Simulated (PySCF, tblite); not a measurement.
# C7H9BCl2: geometry, infrared bands and NMR shifts

What infrared bands and NMR shifts should C7H9BCl2 (`Cl[C@@H]1[C@H]2C=CB[C@@H]1C[C@H]2Cl`) show?

Computed with tblite 0.8.0 and PySCF 2.14.0, with density-fitted response routines of our own, on a single molecule in the gas phase. Atoms are numbered from 0 throughout.

**1. Starting geometry**

19 atoms, charge 0, multiplicity 1; geometry from: force field or distance geometry start.

Bonds of the start (Å): Cl0–C1 1.75, C1–C2 1.55, C2–C3 1.50, C3–C4 1.35, C4–B5 1.57, B5–C6 1.58, C6–C7 1.52, C7–C8 1.52, C8–Cl9 1.76, C6–C1 1.52, C8–C2 1.50, C1–H10 1.11, C2–H11 1.09, C3–H12 1.06, C4–H13 1.08, B5–H14 1.19, C6–H15 1.10, C7–H16 1.11, C7–H17 1.09, C8–H18 1.13.

**2. Relaxing the molecule with GFN2-xTB**

Job settings and geometry (Å):

```
{"job": {"kind": "relax", "xc": "GFN2-xTB", "basis": "xTB"}, "charge": 0, "multiplicity": 1}
Cl    -0.910500     1.266700    -2.428200
C      0.131300     0.863300    -1.085500
C      0.344300    -0.657500    -0.909900
C      1.634500    -0.730400    -0.157500
C      1.654100    -0.159900     1.061100
B      0.480800     0.823400     1.388500
C     -0.553900     1.157600     0.244500
C     -1.625700     0.077000     0.155700
C     -0.726300    -1.138000     0.029300
Cl    -1.558200    -2.589600    -0.508500
H      1.135600     1.343300    -1.121700
H      0.350300    -1.186700    -1.858800
H      2.478600    -1.238600    -0.556800
H      2.465300    -0.384200     1.733200
H      0.435400     1.381500     2.443100
H     -0.980100     2.172100     0.304700
H     -2.126200     0.248500    -0.822700
H     -2.308600     0.055800     1.005800
H     -0.330400    -1.295000     1.076300
```

Command:

```sh
OMP_NUM_THREADS=1 python probes_run.py task.json out
```

One launch serves the whole session: the jobs run in the order shown.

What it wrote:

```text
step      E/eV     max force
  0    -812.84436    1.785
  1    -812.99705    0.772
  2    -813.07139    0.614
  3    -813.12957    0.712
  4    -813.18475    0.624
  5    -813.22337    0.361
  6    -813.24756    0.334
  7    -813.26572    0.331
  8    -813.28614    0.337
  9    -813.31300    0.359
 10    -813.34557    0.466
 11    -813.37661    0.391
 12    -813.40378    0.391
 13    -813.42977    0.404
 14    -813.45488    0.393
 15    -813.47616    0.312
 16    -813.48997    0.268
 17    -813.49896    0.265
 18    -813.50814    0.210
 19    -813.51811    0.252
 20    -813.52696    0.197
 21    -813.53397    0.206
 22    -813.53998    0.180
 23    -813.54612    0.197
 24    -813.55275    0.187
 25    -813.55926    0.248
 26    -813.56550    0.246
 27    -813.57140    0.183
 28    -813.57628    0.151
 29    -813.58003    0.181
 30    -813.58378    0.192
 31    -813.58794    0.145
 32    -813.59290    0.152
 33    -813.59564    0.108
 34    -813.59846    0.116
 35    -813.60051    0.100
 36    -813.60243    0.096
 37    -813.60393    0.087
 38    -813.60527    0.090
 39    -813.60654    0.100
 40    -813.60768    0.091
 41    -813.60849    0.061
 42    -813.60910    0.057
 43    -813.60981    0.067
 44    -813.61091    0.117
 45    -813.61240    0.134
 46    -813.61377    0.094
 47    -813.61462    0.065
 48    -813.61523    0.052
 49    -813.61588    0.067
 50    -813.61652    0.064
 51    -813.61700    0.048
 52    -813.61728    0.039
 53    -813.61750    0.038
 54    -813.61775    0.043
 55    -813.61800    0.027
 56    -813.61815    0.026
 57    -813.61825    0.023
 58    -813.61834    0.020
 59    -813.61843    0.016
 60    -813.61852    0.020
 61    -813.61858    0.018
 62    -813.61864    0.022
 63    -813.61871    0.022
 64    -813.61879    0.019
 65    -813.61887    0.025
 66    -813.61894    0.025
 67    -813.61900    0.018
 68    -813.61907    0.017
 69    -813.61913    0.013
 70    -813.61916    0.011
 71    -813.61918    0.011
 72    -813.61920    0.011
 73    -813.61922    0.009
```

Step by step: (not every step is listed)

| step | energy from step 0 (eV) | largest force (eV/Å) |
| --- | --- | --- |
| 0 | 0.0000 | 1.7852 |
| 1 | -0.1527 | 0.7719 |
| 2 | -0.2270 | 0.6144 |
| 3 | -0.2852 | 0.7119 |
| 4 | -0.3404 | 0.6244 |
| 5 | -0.3790 | 0.3610 |
| 6 | -0.4032 | 0.3337 |
| 7 | -0.4214 | 0.3314 |
| 8 | -0.4418 | 0.3368 |
| 14 | -0.6105 | 0.3932 |
| 20 | -0.6826 | 0.1966 |
| 26 | -0.7211 | 0.2457 |
| 32 | -0.7485 | 0.1523 |
| 38 | -0.7609 | 0.0895 |
| 44 | -0.7665 | 0.1166 |
| 50 | -0.7722 | 0.0643 |
| 56 | -0.7738 | 0.0260 |
| 62 | -0.7743 | 0.0222 |
| 68 | -0.7747 | 0.0168 |
| 69 | -0.7748 | 0.0134 |
| 70 | -0.7748 | 0.0114 |
| 71 | -0.7748 | 0.0110 |
| 72 | -0.7748 | 0.0109 |
| 73 | -0.7749 | 0.0094 |

Distances of close pairs at the start and the end, largest changes first:

| bond | before (Å) | after (Å) | change (Å) |
| --- | --- | --- | --- |
| C2–C8 | 1.503 | 1.548 | +0.045 |
| Cl0–C1 | 1.747 | 1.790 | +0.044 |
| C8–H18 | 1.130 | 1.091 | -0.039 |
| C8–Cl9 | 1.757 | 1.787 | +0.029 |
| C4–B5 | 1.565 | 1.539 | -0.027 |
| B5–H14 | 1.194 | 1.168 | -0.026 |
| C6–C7 | 1.525 | 1.550 | +0.025 |
| C1–H10 | 1.114 | 1.090 | -0.023 |

The end geometry stands in the next job.

**3. Vibrational analysis with GFN2-xTB**

Job settings and geometry (Å):

```
{"job": {"kind": "ir", "xc": "GFN2-xTB", "basis": "xTB"}, "charge": 0, "multiplicity": 1}
Cl    -0.958382     1.023347    -2.508772
C      0.145803     0.803640    -1.116858
C      0.457344    -0.675053    -0.889665
C      1.599681    -0.767070     0.077840
C      1.672246     0.051204     1.138006
B      0.568319     1.098752     1.366606
C     -0.512853     1.180356     0.204219
C     -1.514140     0.014083     0.399801
C     -0.816826    -1.212946    -0.195108
Cl    -1.867693    -2.063274    -1.363350
H      1.036846     1.389480    -1.344737
H      0.670376    -1.215551    -1.812124
H      2.328923    -1.546819    -0.102488
H      2.507719    -0.075394     1.815232
H      0.482923     1.743169     2.337292
H     -1.045150     2.129220     0.137707
H     -2.426720     0.225106    -0.157530
H     -1.775316    -0.135081     1.446048
H     -0.562904    -1.957919     0.560418
```

What it wrote:

```text
mode    cm-1     km/mol
  1      66.0      0.63
  2     139.3      1.77
  3     157.7      0.69
  4     195.3      0.24
  5     238.6      1.05
  6     255.9      1.60
  7     315.5      2.20
  8     350.5      0.49
  9     363.0      0.77
 10     497.0      0.29
 11     595.4      3.95
 12     624.4      2.59
 13     683.4     16.65
 14     737.5     16.88
 15     756.7     22.43
 16     822.7     71.33
 17     829.7      7.50
 18     860.0      3.30
 19     900.8     17.92
 20     935.1      0.70
 21     943.0      5.60
 22     954.4      0.18
 23     970.6      1.88
 24     993.7      1.43
 25    1028.0     11.16
 26    1068.1      6.04
 27    1077.1      8.19
 28    1130.6     26.67
 29    1165.1      0.16
 30    1184.4     32.15
 31    1197.5      6.89
 32    1202.8     18.50
 33    1212.3     18.95
 34    1222.0      2.43
 35    1236.7      4.57
 36    1248.1      7.14
 37    1262.1     16.03
 38    1291.5     39.55
 39    1297.4      5.96
 40    1345.8     21.75
 41    1469.1     11.99
 42    1612.3     73.04
 43    2666.1    143.88
 44    2956.7      7.97
 45    2965.5     16.48
 46    2988.3     19.28
 47    2993.3     23.98
 48    2996.4     26.32
 49    3011.0     16.51
 50    3040.7     20.14
 51    3057.7     70.80
```

Which atoms move in the most intense modes:

| cm⁻¹ | km/mol | atoms |
| --- | --- | --- |
| 823 | 71.3 | H12 18 %, H13 17 %, C3 13 %, H14 10 % |
| 1131 | 26.7 | H16 19 %, B5 13 %, H17 13 % |
| 1184 | 32.1 | B5 19 %, H17 13 %, C6 12 % |
| 1292 | 39.5 | C2 20 %, H11 18 %, H18 12 %, H16 11 % |
| 1612 | 73.0 | C3 50 %, C4 45 % |
| 2666 | 143.9 | H14 92 % |
| 2996 | 26.3 | H16 63 %, H15 16 %, H17 11 % |
| 3058 | 70.8 | H13 67 %, H12 25 % |

**4. NMR shieldings: PBE0/pcSseg-1**

The job, as its differences from that of step 3:

```diff
@@ -1,2 +1,2 @@
-{"job": {"kind": "ir", "xc": "GFN2-xTB", "basis": "xTB"}, "charge": 0, "multiplicity": 1}
+{"job": {"kind": "nmr", "xc": "PBE0", "basis": "pcSseg-1"}, "charge": 0, "multiplicity": 1}
 Cl    -0.958382     1.023347    -2.508772
```

With the program's defaults for keys left out, this is: GIAO PBE0/pcSseg-1 NMR shielding, non-relativistic, gas phase.

What it wrote:

```text
coarse grid: 17520 points
cycle   1  E = -1216.5456962438  dE =  1.491e+00  |g| = 4.332e-01  |ddm| = 4.107e+00
cycle   2  E = -1216.5266773214  dE =  1.902e-02  |g| = 5.347e-01  |ddm| = 1.031e+00
cycle   3  E = -1216.5956598842  dE = -6.898e-02  |g| = 1.086e-01  |ddm| = 5.876e-01
cycle   4  E = -1216.5983467654  dE = -2.687e-03  |g| = 4.557e-02  |ddm| = 1.423e-01
cycle   5  E = -1216.5988513507  dE = -5.046e-04  |g| = 9.506e-03  |ddm| = 5.047e-02
cycle   6  E = -1216.5988722774  dE = -2.093e-05  |g| = 2.804e-03  |ddm| = 1.255e-02
cycle   7  E = -1216.5988738149  dE = -1.537e-06  |g| = 9.242e-04  |ddm| = 3.617e-03
final grid: 161504 points
cycle   8  E = -1216.6563703977  dE = -6.823e-05  |g| = 9.974e-03  |ddm| = 5.276e-02
cycle   9  E = -1216.6563486647  dE =  2.173e-05  |g| = 1.355e-02  |ddm| = 2.549e-02
cycle  10  E = -1216.6563938599  dE = -4.520e-05  |g| = 1.782e-03  |ddm| = 1.711e-02
cycle  11  E = -1216.6563944849  dE = -6.250e-07  |g| = 4.440e-04  |ddm| = 2.523e-03
cycle  12  E = -1216.6563945295  dE = -4.463e-08  |g| = 1.406e-04  |ddm| = 4.745e-04
cycle  13  E = -1216.6563945339  dE = -4.426e-09  |g| = 5.293e-05  |ddm| = 1.757e-04
cycle  14  E = -1216.6563945346  dE = -7.108e-10  |g| = 1.211e-05  |ddm| = 5.578e-05
converged SCF energy = -1216.6563945346

GIAO shielding tensors (ppm)
atom      isotropic    diamagn.    paramagn.     s11        s22        s33       span
  0 Cl     748.368    1146.807    -398.439    479.355    728.729   1037.019    557.664
  1 C      111.486     244.431    -132.945     78.252    111.838    144.369     66.117
  2 C      122.735     248.142    -125.407    107.088    121.969    139.147     32.060
  3 C        5.125     252.154    -247.029   -124.114     -8.060    147.550    271.664
  4 C       46.643     254.348    -207.705    -73.304     28.902    184.330    257.634
  5 B       31.084     189.607    -158.523    -27.439     -0.601    121.293    148.732
  6 C      137.432     247.918    -110.486    116.942    139.358    155.995     39.052
  7 C      159.117     244.998     -85.881    132.274    152.372    192.705     60.430
  8 C      123.154     242.831    -119.677     95.646    128.444    145.371     49.725
  9 Cl     735.931    1145.667    -409.736    533.667    652.592   1021.533    487.866
 10 H       27.622      30.287      -2.665     21.509     28.791     32.567     11.058
 11 H       28.590      31.684      -3.094     25.201     27.048     33.521      8.320
 12 H       23.391      30.269      -6.878     20.578     22.246     27.348      6.771
 13 H       24.956      29.247      -4.291     23.012     24.555     27.300      4.288
 14 H       24.765      29.216      -4.451     20.771     25.970     27.553      6.782
 15 H       28.923      30.509      -1.586     24.464     26.485     35.820     11.355
 16 H       28.774      28.899      -0.125     25.445     27.600     33.277      7.831
 17 H       29.884      28.708       1.177     24.843     27.434     37.376     12.533
 18 H       27.957      28.888      -0.931     22.435     28.359     33.076     10.641
```

Run time: 1.9 min. Hardware: 1 thread of Arm Neoverse N1, shared host; peak memory 1 GiB.

The references, computed at this level on geometries of the same kind, shield at (ppm): 1H TMS 31.72, 13C TMS 186.9, 11B BF3·OEt2 100.1, 35Cl HCl 950. Their shielding less the atom's gives the shift. The references are single molecules in the gas phase.

| atoms | environment | σ (ppm) | δ (ppm) | δ scaled to CDCl3 |
| --- | --- | --- | --- | --- |
| C3 | alkene CH | 5.1 | 181.8 | 175.5 |
| C4 | alkene CH | 46.6 | 140.3 | 135.0 |
| C1 | sp3 CH bonded to Cl | 111.5 | 75.4 | 71.7 |
| C2 | allylic sp3 CH | 122.7 | 64.2 | 60.7 |
| C8 | sp3 CH bonded to Cl | 123.2 | 63.8 | 60.3 |
| C6 | sp3 CH bonded to B | 137.4 | 49.5 | 46.4 |
| C7 | sp3 CH2 in a ring | 159.1 | 27.8 | 25.2 |
| H12 | hydrogen on an alkene CH | 23.39 | 8.33 | 7.96 |
| H14 | hydrogen on a boron bonded to 2 C, in a 6-membered ring | 24.76 | 6.95 | – |
| H13 | hydrogen on an alkene CH | 24.96 | 6.76 | 6.48 |
| H10 | hydrogen on an sp3 CH bonded to Cl | 27.62 | 4.09 | 3.97 |
| H18 | hydrogen on an sp3 CH bonded to Cl | 27.96 | 3.76 | 3.65 |
| H11 | hydrogen on an allylic sp3 CH | 28.59 | 3.13 | 3.05 |
| H16 | hydrogen on an sp3 CH2 in a ring | 28.77 | 2.94 | 2.88 |
| H15 | hydrogen on an sp3 CH bonded to B | 28.92 | 2.79 | 2.74 |
| H17 | hydrogen on an sp3 CH2 in a ring | 29.88 | 1.83 | 1.83 |
| Cl9 | chlorine bonded to C | 736 | 214 | – |
| Cl0 | chlorine bonded to C | 748 | 201 | – |
| B5 | boron bonded to 2 C, H, in a 6-membered ring | 31.1 | 69.0 | – |

The scaled column applies a straight-line fit of computed shieldings to shifts measured in CDCl3, with any fitted terms for Cl, Br or S neighbours (root-mean-square error 0.16 ppm for H, 1.9 ppm for C).

Charges from the same density, by scheme (e):

| atoms | Mulliken | IAO | Hirshfeld | ESP fit |
| --- | --- | --- | --- | --- |
| Cl0 | -0.09 | -0.12 | -0.06 | -0.10 |
| C1 | -0.18 | -0.08 | 0.01 | -0.28 |
| C2 | -0.19 | -0.14 | -0.04 | 0.09 |
| C3 | -0.01 | -0.06 | 0.01 | -0.08 |
| C4 | -0.32 | -0.30 | -0.12 | -0.35 |
| B5 | 0.41 | 0.13 | 0.15 | 0.41 |
| C6 | -0.38 | -0.25 | -0.10 | -0.14 |
| C7 | -0.08 | -0.26 | -0.07 | -0.20 |
| C8 | -0.20 | -0.09 | 0.01 | -0.28 |
| Cl9 | -0.10 | -0.11 | -0.07 | -0.11 |

Mayer bond orders: Cl0–C1 1.03, C1–C2 0.93, C2–C3 1.02, C3–C4 1.79, C4–B5 1.03, B5–C6 0.91, C6–C7 0.99, C7–C8 0.96, C8–Cl9 1.03, C6–C1 0.96, C8–C2 0.92.

Ring of atoms C1, C2, C3, C4, B5, C6: NICS(0) -1.3, NICS(1) -5.0, NICS(1)zz -1.5 ppm (means of both faces).

Ring of atoms C1, C2, C6, C7, C8: NICS(0) -4.7, NICS(1) -3.7, NICS(1)zz -8.2 ppm (means of both faces).

Orbitals, density, ELF and potential are computed afterwards from the orbital file.

Frontier orbitals at PBE0/pcSseg-1, with the share of their density that lies nearest to each atom:

| orbital | energy (eV) | lies on |
| --- | --- | --- |
| HOMO | -7.91 | Cl0, Cl9 about 34 % each |
| LUMO | -2.26 | B5 34 %; C3 25 %; C4 10 % |

ELF in a plane through or near 6 of the atoms.

Values, 10 rows by 14 columns:
```
0.00 0.00 0.00 0.00 0.00 0.00 0.00 0.00 0.00 0.00 0.00 0.00 0.00 0.00
0.00 0.00 0.00 0.00 0.09 0.09 0.00 0.00 0.00 0.00 0.00 0.00 0.00 0.00
0.00 0.00 0.00 0.59 1.00 0.98 0.04 0.09 0.06 0.00 0.00 0.00 0.00 0.00
0.00 0.00 0.00 0.16 0.96 0.62 0.72 0.47 0.32 0.77 0.80 0.00 0.00 0.00
0.00 0.00 0.11 0.22 0.72 0.51 0.67 0.64 0.64 0.85 0.37 0.00 0.00 0.00
0.00 0.00 0.97 1.00 0.17 0.62 0.10 0.30 0.50 0.12 0.41 0.43 0.07 0.00
0.00 0.00 0.17 0.28 0.23 0.15 0.85 0.50 0.60 0.54 0.90 0.72 0.14 0.00
0.00 0.00 0.00 0.01 0.97 1.00 0.15 0.29 0.10 0.47 0.83 0.34 0.02 0.00
0.00 0.00 0.00 0.00 0.39 0.73 0.01 0.01 0.00 0.05 0.15 0.01 0.00 0.00
0.00 0.00 0.00 0.00 0.00 0.00 0.00 0.00 0.00 0.00 0.00 0.00 0.00 0.00
```
The map spans 11.3 Å across and 9.7 Å up, centred on the molecule. Atoms in the plane (x, y in Å): C3 (-1.3, -1.3), C4 (-2.0, -0.2), B5 (-1.4, 1.2), H12 (-1.7, -2.3), H13 (-3.1, -0.3), H14 (-1.9, 2.2).

On the surface of density 0.002 e/bohr³ the electrostatic potential runs from -1.02 V near Cl0 to 1.22 V near B5.

**5. Results**

```
                                   quantity                                                     value
  strongest single infrared mode (GFN2-xTB)                                     2666 cm⁻¹, 144 km/mol
               zero-point energy (GFN2-xTB)                                             90.2 kcal/mol
     13C shifts against TMS (PBE0/pcSseg-1)            181.8, 140.3, 75.4, 64.2, 63.8, 49.5, 27.8 ppm
      1H shifts against TMS (PBE0/pcSseg-1)  8.33, 6.95, 6.76, 4.09, 3.76, 3.13, 2.94, 2.79, 1.83 ppm
    35Cl shifts against HCl (PBE0/pcSseg-1)                                              214, 201 ppm
11B shifts against BF3·OEt2 (PBE0/pcSseg-1)                                                  69.0 ppm
      surface potential, least and greatest                                        -1.02 V and 1.22 V
```

**Reading.** Relaxing lowered the energy by 0.775 eV in 73 steps; the close pair that moved most is C2–C8, from 1.503 to 1.548 Å. All 51 modes are real, so the xTB geometry is a minimum. The strongest single mode, at 2666 cm⁻¹, moves mainly H14. GFN2-xTB is a fitted tight-binding method: band positions and strengths are rough. Its intensities can rank the bands wrongly. At PBE0/pcSseg-1: The largest span, 558 ppm, is at Cl0, where the paramagnetic term is -398 ppm. By nearest atom (PBE0/pcSseg-1), the HOMO sits on Cl0, Cl9 about 34 % each and the LUMO on B5 34 %; C3 25 %.
